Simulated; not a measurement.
# ZnO (h-MgO (five-fold) type): Wannier functions and tight-binding models

Aim: build maximally localised Wannier functions for ZnO (h-MgO (five-fold) type) from several sets of trial orbitals, and check spreads and centres, and how well the models interpolate the bands. Plan: PBE, anion s p, 6×6×4; PBE, anion s p, 12×12×6; PBE, anion p, 6×6×4; PBE, metal d and anion p, 6×6×4; PBE, metal d, 6×6×4; r2SCAN, anion s p, 6×6×4; r2SCAN, anion p, 6×6×4; r2SCAN, metal d, 6×6×4; HSE06, anion s p, 6×6×4 (level, trial orbitals, Wannier mesh).

Method: plane waves, PAW.

2 further runs of the same task are left out: 2 that didn't finish.

## Step 1: The system as given

Symmetry: P6_3/mmc, No. 194, hexagonal system. The conventional cell has a = 3.417 Å, b = 3.417 Å, c = 4.478 Å, α = 90.00°, β = 90.00°, γ = 120.00°. Around Zn (site symmetry -6m2) lie 5 O at 1.97 to 2.24 Å. O (site symmetry -6m2) is surrounded by 5 Zn at 1.97 to 2.24 Å.

Coordinates:

```cif
data_structure
_symmetry_space_group_name_H-M 'P6_3/mmc'
_symmetry_Int_Tables_number 194
_cell_length_a 3.4165
_cell_length_b 3.4165
_cell_length_c 4.4776
_cell_angle_alpha 90.000
_cell_angle_beta 90.000
_cell_angle_gamma 120.000
_cell_volume 45.26
loop_
_atom_site_label
_atom_site_type_symbol
_atom_site_symmetry_multiplicity
_atom_site_Wyckoff_symbol
_atom_site_fract_x
_atom_site_fract_y
_atom_site_fract_z
_atom_site_occupancy
Zn1 Zn 2 c 0.33333 0.66667 0.25000 1
O1 O 2 d 0.66667 0.33333 0.25000 1
```

The cell was relaxed beforehand with r2SCAN; those runs aren't shown.

## Step 2: PBE, anion s p, 6×6×4

input.yaml

```yaml
crystal:
  lattice:
    - [3.4165334536, 0.0, 0.0]
    - [-1.7082667268, 2.9588047637, 0.0]
    - [0.0, 0.0, 4.4775676808]
  atoms:
    - { symbol: Zn, position: [0.3333333333, 0.6666666667, 0.25] }
    - { symbol: Zn, position: [0.6666666667, 0.3333333333, 0.75] }
    - { symbol: O, position: [0.6666666667, 0.3333333333, 0.25] }
    - { symbol: O, position: [0.3333333333, 0.6666666667, 0.75] }
kpoints:
  mp_grid: { grid: [6, 6, 4] }
  band_path:
    path:
      - [[0.0, 0.0, 0.0], [0.5, -1.102975153964e-17, 0.0], [0.3333333333333, 0.3333333333333, 0.0], [0.0, 0.0, 0.0], [0.0, 0.0, 0.5], [0.5, -1.102975153964e-17, 0.5], [0.3333333333333, 0.3333333333333, 0.5], [0.0, 0.0, 0.5]]
      - [[0.5, -1.102975153964e-17, 0.5], [0.5, -1.102975153964e-17, 0.0]]
      - [[0.3333333333333, 0.3333333333333, 0.5], [0.3333333333333, 0.3333333333333, 0.0]]
    npoints: 10
hamiltonian:
  xc: pbe
scf:
  occupations: { method: fixed }
  n_extra_bands: 6
output:
  forces: false
  stress: false
  eigenvalues: true
  wannier:
    kmesh: [6, 6, 4]
    projections: [{ species: O, l: s, shell: 2 }, { species: O, l: p, shell: 2 }]
    minimise: true
    write_hr: true
    conv_tol: 1.0e-08
    max_iter: 3000
```

Run with:

```sh
dft run input.yaml --threads 4 --pin off --max-ram 3686MiB --backend cpu --events-out ev --progress --plain --runs-dir out
```

Output:

```text
Warning: RAYON_NUM_THREADS=4 ignored (pool sized by the plan → 4); use --threads N
scf.n_extra_bands = 6 over 18 filled bands (N_el = 36.0): the run solves 24 bands
Engine: dft, aarch64-unknown-linux-gnu
Pseudopotentials: kind: paw
Pseudopotential: Zn, paw, valence charge 12, recommended cutoff 420 eV (normal), Zn.paw
Pseudopotential: O, paw, valence charge 6, recommended cutoff 420 eV (normal), O.paw
Functional definition: PBE
  parameter kappa = 0.804
  parameter beta = 0.06672455060314922
  exchange = pbe_x(kappa = kappa, mu = beta*pi^2/3)
  correlation = pbe_c(beta = beta)
Crystal: 4 atoms, lattice volume = 45.263 Å³
Basis set: ecut = 420 eV, 891 PW (Γ)
Bands: 24, of which v1, the nominal top of the filled ones, is band 18 counted from 1 (17 counted from 0)
Symmetry: 24 space group operations
Space group: P63/mmc (ITA 194), of the structure as read, at distance tolerance 3.6e-5 Å
k-points: 21 of 144
Non-local potential: Zn, projectors of the file, l = 0: 2, l = 1: 2, l = 2: 3, l = 3: 1
Non-local potential: O, projectors of the file, l = 0: 2, l = 1: 2, l = 2: 1
PAW form: soft (Blöchl's): semilocal exchange-correlation on the pseudo side does not see the compensation charge
PAW one-centre angular grid: Zn, 590 points (default); XC on 64 Gauss nodes
PAW one-centre angular grid: O, 110 points (default); XC on 64 Gauss nodes
Initial density: superposition of atomic densities (neutral atoms: chi_scale 0, normalization atom), corrected by the library's trained network
Initial wavefunctions: pseudopotential atomic-orbital guess
Functional: x = pbe(κ = 0.804, μ = 0.2195149727645171), c = pbe(β = 0.06672455060314922)
SCF iter   1: F=—  HF=-7773.370606 eV  |F-HF|=—  |Δ(HF+E_count)|=         —  Δρ=1.85e-3  dr2=8.60e-4  ethr=1.77e-3  ⟨swp⟩=5.1  Hψ=2009  notcnv=0  defer=78
preconditioner: auto → Resta (q_TF=auto, 2.626 Å⁻¹)  ε∞=6.4  [insulator: Δε(μ)=1.026 eV  Ē_g=14.259 eV  n_scr=20 (ndim 8)  ℏωp=33.1 eV  f_vac=0.059  ε∞_Penn≈6.4]
SCF iter   2: F=—  HF=-7773.371275 eV  |F-HF|=—  |Δ(HF+E_count)|=   6.69e-4  Δρ=5.68e-4  dr2=9.20e-5  ethr=2.39e-6  ⟨swp⟩=2.0  Hψ=1084  notcnv=0  defer=84
SCF iter   3: F=—  HF=-7773.371329 eV  |F-HF|=—  |Δ(HF+E_count)|=   5.42e-5  Δρ=4.63e-4  dr2=9.17e-5  ethr=2.55e-7  ⟨swp⟩=2.0  Hψ=809  notcnv=0  defer=75
SCF iter   4: F=—  HF=-7773.371375 eV  |F-HF|=—  |Δ(HF+E_count)|=   4.53e-5  Δρ=1.92e-4  dr2=1.92e-5  ethr=2.55e-7  ⟨swp⟩=2.7  Hψ=836  notcnv=0  defer=82
SCF iter   5: F=—  HF=-7773.371380 eV  |F-HF|=—  |Δ(HF+E_count)|=   5.52e-6  Δρ=7.23e-5  dr2=2.88e-6  ethr=5.33e-8  ⟨swp⟩=2.1  Hψ=785  notcnv=0  defer=83
SCF iter   6: F=—  HF=-7773.371384 eV  |F-HF|=—  |Δ(HF+E_count)|=   3.82e-6  Δρ=2.67e-5  dr2=4.01e-7  ethr=8.01e-9  ⟨swp⟩=2.0  Hψ=769  notcnv=0  defer=84
SCF iter   7: F=-7773.371385 eV  HF=-7773.371385 eV  |F-HF|=2.74e-8  |Δ(HF+E_count)|=   5.68e-7  Δρ=7.59e-6  dr2=2.37e-8  ethr=2.78e-10  ⟨swp⟩=7.4  Hψ=2120  notcnv=0
SCF 1 converged in 7 iterations: F = -7773.371385 eV  dr2 = 2.37e-8
NSCF: frozen V_eff on 93 k-points
NSCF: frozen V_eff on 25 k-points
the Wannier pass solved 25 of the 144 points of its mesh, and has the states at the others by symmetry: states obtained by the crystal's operations at points that were solved too leave a residual of 2.40e-13 eV (read by the count's bands and the next), within 5.56e-6 eV
SCF converged after 7 iterations
Free energy (F): -7773.371385 eV
Harris-Foulkes:  -7773.371385 eV  (|F-HF|=2.74e-8)
Internal energy: -7773.371385 eV  (E = F + TS)
E sigma→0 (E₀):  -7773.371385 eV
Fermi energy:    7.823560 eV
--- Per-component energies (eV) ---
  E_band       = 89.353276
  E_kinetic    = 612.955810
  E_local      = -3905.989526  (includes V_loc(G=0)·N_el)
  E_nonlocal   = 1336.898544
  E_hartree    = 1609.008850
  E_xc         = -420.245488
  E_vxc        = -290.323840  (∫ρ·V_xc dr)
  E_paw        = -3982.095312  (= ΣΔE_a)
  E_vpaw       = -882.204219  (= ΣTr[D̂ρ^β])
  E_aug_tail   = 0.004137  (compensation charges beyond the density's cutoff)
  E_ewald      = -3023.908398
  E_smearing   = -0.000000  (= −TS)
  E_closure    = 0.000000  (closes the sum)
  Σ components = -7773.371385   (vs F -7773.371385, Δ=0.00e0)
--- Band table (eV; the first three rows and the last of 21) ---
  k-point 0: bands = ["-10.3150", "-9.1108", "2.0231", "2.0231", "2.1418", "2.1418", "2.8263", "3.2069", "3.2069", "3.3496", "3.6093", "3.6093", "4.0109", "6.8896", "7.0263", "7.0263", "7.7699", "7.7699", "8.8447", "12.7967", "17.8168", "19.3269", "19.3269", "21.0759"]
  k-point 1: bands = ["-10.1377", "-9.2820", "1.9975", "1.9975", "2.0718", "2.0718", "2.3547", "2.9551", "3.3163", "3.3163", "3.5912", "3.5912", "4.7786", "6.2275", "7.1652", "7.1652", "7.6953", "7.6953", "10.2596", "12.9508", "17.7950", "19.2277", "19.2277", "20.3541"]
  k-point 2: bands = ["-9.7074", "-9.7074", "1.9913", "1.9913", "1.9913", "1.9913", "2.3414", "2.3414", "3.4950", "3.4950", "3.4950", "3.4950", "5.5895", "5.5895", "7.4629", "7.4629", "7.4629", "7.4629", "12.2113", "12.2113", "19.3691", "19.3691", "19.4479", "19.4479"]
  k-point 20: bands = ["-9.2775", "-9.2775", "1.7153", "1.7153", "2.5648", "2.5648", "2.7628", "2.7628", "3.2673", "3.2673", "3.7963", "3.7963", "4.3657", "4.3657", "4.6720", "4.6720", "7.8236", "7.8236", "16.0691", "16.0691", "16.2994", "16.2994", "16.8563", "16.8563"]
Wannier search: line search 1 of at most 3000: gauge-dependent spread (as the search counts it) 1.5722897 Å², largest recent change 1.3e-1 Å² and fall left 7.2e-3 Å² against conv_tol 1.0e-8 Å², 0 stops escaped
```

It took 1.7 s on 4 threads of Arm Neoverse V1, shared host; peak memory 0.31 GiB.

wannier.win, as written (k points left out):

```
! dft wannier90 interface
! projections by site (counted from 0) and shell: 2 2S, 3 2S, 2 2P, 3 2P
! states of the run's bands (counted from 1): 1-2, combinations of 3-18
! their least projectability: 0.7593
num_bands = 8
num_wann  = 8
num_iter  = 2000
conv_tol = 1e-8
conv_window = 5
guiding_centres = true
write_hr = true

begin unit_cell_cart
Ang
  3.416533453601742  0.0  0.0
  -1.708266726800871  2.9588047636984913  0.0
  0.0  0.0  4.4775676808
end unit_cell_cart

begin atoms_frac
Zn  0.3333333333333333  0.6666666666666666  0.25
Zn  0.6666666666666666  0.3333333333333333  0.75
O  0.6666666666666666  0.3333333333333333  0.25
O  0.3333333333333333  0.6666666666666666  0.75
end atoms_frac

mp_grid = 6 6 4
```

wannier.win names the bands that the functions span: 1-2, combinations of 3-18 (counted from 1; 18 are filled). Combinations are drawn from entangled bands, so such a model needn't follow any one band.

The head of wannier.spreads.toml:

```toml
omega_i_ang2 = 11.14673056637912
omega_d_ang2 = 0.022162137994854652
omega_od_ang2 = 0.7228788883716859
omega_total_ang2 = 11.891771592745659
least_projectability = 0.7592895560732419
b_vectors_match_mmn = true
n_iter = 33
converged = true
rejected_fitted_steps = 3
```

The functions (centres in Å, on-site energies from the top of the filled bands):

| n | x | y | z | spread (Å²) | on-site (eV) | nearest atoms | distance (Å) |
| --- | --- | --- | --- | --- | --- | --- | --- |
| 1 | 1.708 | 0.986 | 1.368 | 1.734 | -4.189 | O3 | 0.25 |
| 2 | 0.344 | 1.774 | 3.437 | 1.404 | -6.768 | O4 | 0.41 |
| 3 | 2.052 | 1.185 | 1.040 | 1.404 | -6.768 | O3 | 0.41 |
| 4 | 1.364 | 1.185 | 1.040 | 1.404 | -6.768 | O3 | 0.41 |
| 5 | 1.708 | 0.589 | 1.040 | 1.404 | -6.768 | O3 | 0.41 |
| 6 | 0.000 | 1.973 | 3.110 | 1.734 | -4.189 | O4 | 0.25 |
| 7 | -0.344 | 1.774 | 3.437 | 1.404 | -6.768 | O4 | 0.41 |
| 8 | 0.000 | 2.370 | 3.437 | 1.404 | -6.768 | O4 | 0.41 |

The largest hoppings ⟨m, 0|H|n, R⟩, one of each Hermitian pair (signs follow the phases of the functions):

| m | n | R | distance (Å) | t (eV) |
| --- | --- | --- | --- | --- |
| 4 | 5 | 0 0 0 | 0.69 | -4.208 |
| 3 | 5 | 0 0 0 | 0.69 | -4.208 |
| 3 | 4 | 0 0 0 | 0.69 | -4.208 |
| 2 | 8 | 0 0 0 | 0.69 | -4.208 |
| 2 | 7 | 0 0 0 | 0.69 | 4.208 |
| 7 | 8 | 0 0 0 | 0.69 | 4.208 |
| 2 | 6 | 0 0 0 | 0.51 | 2.971 |
| 6 | 8 | 0 0 0 | 0.51 | 2.971 |

Interpolated bands at the corners of the path, eV from the top of the filled bands:

```csv
point,e1,e2,e3,e4,e5,e6,e7,e8
Γ,-18.14,-16.93,-5.00,-0.95,-0.95,-0.93,-0.11,-0.11
M,-17.40,-17.01,-5.61,-3.63,-2.79,-2.63,-1.49,-1.32
K,-17.16,-17.16,-4.94,-3.92,-3.92,-2.40,-1.97,-1.97
Γ,-18.14,-16.93,-5.00,-0.95,-0.95,-0.93,-0.11,-0.11
A,-17.53,-17.53,-2.67,-2.67,-0.45,-0.45,-0.45,-0.45
L,-17.15,-17.15,-5.68,-5.68,-1.92,-1.92,-0.41,-0.41
H,-17.10,-17.10,-5.33,-5.33,-3.26,-3.26,-0.07,-0.07
A,-17.53,-17.53,-2.67,-2.67,-0.45,-0.45,-0.45,-0.45
L,-17.15,-17.15,-5.68,-5.68,-1.92,-1.92,-0.41,-0.41
M,-17.40,-17.01,-5.61,-3.63,-2.79,-2.63,-1.49,-1.32
H,-17.10,-17.10,-5.33,-5.33,-3.26,-3.26,-0.07,-0.07
K,-17.16,-17.16,-4.94,-3.92,-3.92,-2.40,-1.97,-1.97
```

Along the path each interpolated band stays within 0.01, 0.01, 0.79, 0.79, 0.28, 0.21, 0.11, 0.11 eV of the nearest computed level, from the lowest band up.

## Step 3: PBE, anion s p, 12×12×6

input.yaml, as its differences from that of step 2:

```diff
@@ -28,3 +28,3 @@
   wannier:
-    kmesh: [6, 6, 4]
+    kmesh: [12, 12, 6]
     projections: [{ species: O, l: s, shell: 2 }, { species: O, l: p, shell: 2 }]
```

Run with:

```sh
dft run input.yaml --threads 4 --pin off --max-ram 3686MiB --backend cpu --events-out ev --progress --plain --runs-dir out
```

Output, shortened:

```text
Warning: RAYON_NUM_THREADS=4 ignored (pool sized by the plan → 4); use --threads N
scf.n_extra_bands = 6 over 18 filled bands (N_el = 36.0): the run solves 24 bands
[...]
Pseudopotentials: kind: paw
Pseudopotential: Zn, paw, valence charge 12, recommended cutoff 420 eV (normal), Zn.paw
Pseudopotential: O, paw, valence charge 6, recommended cutoff 420 eV (normal), O.paw
Functional definition: PBE
[...]
Crystal: 4 atoms, lattice volume = 45.263 Å³
[...]
SCF converged after 7 iterations
Free energy (F): -7773.371385 eV
[...]
E sigma→0 (E₀):  -7773.371385 eV
Fermi energy:    7.823560 eV
[...]
--- Band table (eV; the first three rows and the last of 21) ---
[... band rows left out ...]
[...]
Wannier search: line search 1 of at most 3000: gauge-dependent spread (as the search counts it) 1.5900697 Å², largest recent change 1.7e-1 Å² and fall left 4.2e-3 Å² against conv_tol 1.0e-8 Å², 0 stops escaped
```

Wall time 4.5 s (4 threads of Arm Neoverse V1, shared host); peak memory 0.55 GiB.

wannier.win names the bands that the functions span: 1-2, combinations of 3-18 (counted from 1; 18 are filled). Combinations are drawn from entangled bands, so such a model needn't follow any one band.

The head of wannier.spreads.toml:

```toml
omega_i_ang2 = 12.792533499561614
omega_d_ang2 = 0.02547851552455419
omega_od_ang2 = 0.6806209303951568
omega_total_ang2 = 13.498632945481326
least_projectability = 0.7406553477391276
b_vectors_match_mmn = true
n_iter = 27
converged = true
rejected_fitted_steps = 0
```

The functions (centres in Å, on-site energies from the top of the filled bands):

| n | x | y | z | spread (Å²) | on-site (eV) | nearest atoms | distance (Å) |
| --- | --- | --- | --- | --- | --- | --- | --- |
| 1 | 1.367 | 1.184 | 1.200 | 1.599 | -6.712 | O3 | 0.40 |
| 2 | -0.342 | 1.775 | 3.439 | 1.599 | -6.712 | O4 | 0.40 |
| 3 | 1.708 | 0.986 | 0.871 | 1.952 | -4.355 | O3 | 0.25 |
| 4 | 2.050 | 1.184 | 1.200 | 1.599 | -6.712 | O3 | 0.40 |
| 5 | 1.708 | 0.592 | 1.200 | 1.599 | -6.712 | O3 | 0.40 |
| 6 | 0.000 | 1.973 | 3.109 | 1.952 | -4.355 | O4 | 0.25 |
| 7 | 0.342 | 1.775 | 3.439 | 1.599 | -6.712 | O4 | 0.40 |
| 8 | 0.000 | 2.367 | 3.439 | 1.599 | -6.712 | O4 | 0.40 |

Along the path each interpolated band stays within 0.00, 0.00, 0.81, 0.81, 0.28, 0.22, 0.13, 0.10 eV of the nearest computed level, from the lowest band up.

(Part 1 of 4 ends here.)
